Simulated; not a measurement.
# C2H6AlF: the cost of one run

The runs use an electronic-structure code, Gaussian basis; PBE0-D4/def2-TZVP structures, single points in def2-TZVPP, no counterpoise correction.

Levels: SPW92, PBE-D4, BLYP-D4, r2SCAN-D4, B97M-V, PBE0-D4, B3LYP-D4, r2SCAN0-D4, BHLYP-D4, CAM-B3LYP-D4, wB97X-V, wB97M-V, B2PLYP, PBE-QIDH, RPA on PBE, Hartree-Fock, MP2, CCSD, CCSD(T).

Correlated methods freeze the cores. B3LYP uses VWN-RPA correlation. B2PLYP carries no dispersion term here.

94 further runs of the same task are left out: 94 set aside as unsound or not needed.

## (1) Where the work starts

The complex: 15 atoms, charge 0, spin multiplicity 1.

Atoms are counted from 1 here; the program's logs count them from 0.

Bond lengths: Al1–F2 1.664 Å, Al1–C3 1.944 Å, Al1–C4 1.945 Å, C3–H7 1.096 Å, C3–H8 1.094 Å, C3–H9 1.093 Å, C4–H10 1.093 Å, C4–H11 1.096 Å, C4–H12 1.094 Å, H5–C6 1.093 Å, C6–H13 1.088 Å, C6–H14 1.094 Å, C6–H15 1.090 Å. Angles: F2–Al1–C3 116.8°, F2–Al1–C4 116.4°, C3–Al1–C4 126.1°, Al1–C3–H7 110.5°, Al1–C3–H8 112.1°, Al1–C3–H9 111.9°, H7–C3–H8 106.9°, H7–C3–H9 107.0°, H8–C3–H9 108.3°, Al1–C4–H10 111.8°, Al1–C4–H11 110.3°, Al1–C4–H12 112.5°, H10–C4–H11 106.8°, H10–C4–H12 108.3°, H11–C4–H12 106.9°, H5–C6–H13 109.8°, H5–C6–H14 111.9°, H5–C6–H15 107.9° and more.

Geometry (Å):

```mol
C3H10AlF
  3D, bonds by distance, orders not assigned

 15 13  0  0  0  0  0  0  0  0999 V2000
    0.9497    0.0153   -0.3106 Al  0  0
    1.8883   -1.2622    0.1951 F   0  0
    0.0185   -0.1967   -2.0038 C   0  0
    1.0997    1.6602    0.7166 C   0  0
   -0.4271   -1.6438    1.1088 H   0  0
   -1.3767   -1.1026    1.1332 C   0  0
    0.6574    0.1207   -2.8354 H   0  0
   -0.8901    0.4101   -2.0521 H   0  0
   -0.2546   -1.2383   -2.1909 H   0  0
    1.1997    1.4625    1.7871 H   0  0
    1.9924    2.2184    0.4132 H   0  0
    0.2434    2.3243    0.5692 H   0  0
   -2.0104   -1.4342    0.3128 H   0  0
   -1.2318   -0.0201    1.0693 H   0  0
   -1.8585   -1.3134    2.0874 H   0  0
  1  2  8  0
  1  3  8  0
  1  4  8  0
  3  7  8  0
  3  8  8  0
  3  9  8  0
  4 10  8  0
  4 11  8  0
  4 12  8  0
  5  6  8  0
  6 13  8  0
  6 14  8  0
  6 15  8  0
M  END
```

Its parts: C₂H₆AlF holds atoms 1, 2, 3, 4, 7, 8, 9, 10, 11, 12; CH₄ holds atoms 5, 6, 13, 14, 15. Each part counts its atoms afresh in its own runs.

## (2) Relaxing C₂H₆AlF alone

Contents of relax-a/in.yaml:

```yaml
crystal:
  periodic: [false, false, false]
  atoms:
    - {symbol: Al, position_ang: [0.949706, 0.015262, -0.310608]}
    - {symbol: F, position_ang: [1.888335, -1.262169, 0.195058]}
    - {symbol: C, position_ang: [0.018489, -0.196669, -2.003847]}
    - {symbol: C, position_ang: [1.099727, 1.660231, 0.716556]}
    - {symbol: H, position_ang: [0.657376, 0.120703, -2.835373]}
    - {symbol: H, position_ang: [-0.890111, 0.410086, -2.052109]}
    - {symbol: H, position_ang: [-0.254588, -1.238304, -2.190863]}
    - {symbol: H, position_ang: [1.199706, 1.462460, 1.787148]}
    - {symbol: H, position_ang: [1.992354, 2.218367, 0.413196]}
    - {symbol: H, position_ang: [0.243391, 2.324327, 0.569162]}
basis:
  gaussian: {orbitals: def2-TZVP}
hamiltonian: {xc: pbe0, dispersion: d4}
relax: {f_tol: 0.005, max_steps: 200}
```

Run with:

```
$ dft run in.yaml --threads 8 --pin off --events-out ev --progress --plain --max-ram 19148MiB
```

**Question.** How long does this run take on 8 threads of Arm Neoverse V1, shared host?

About 6.5 s.
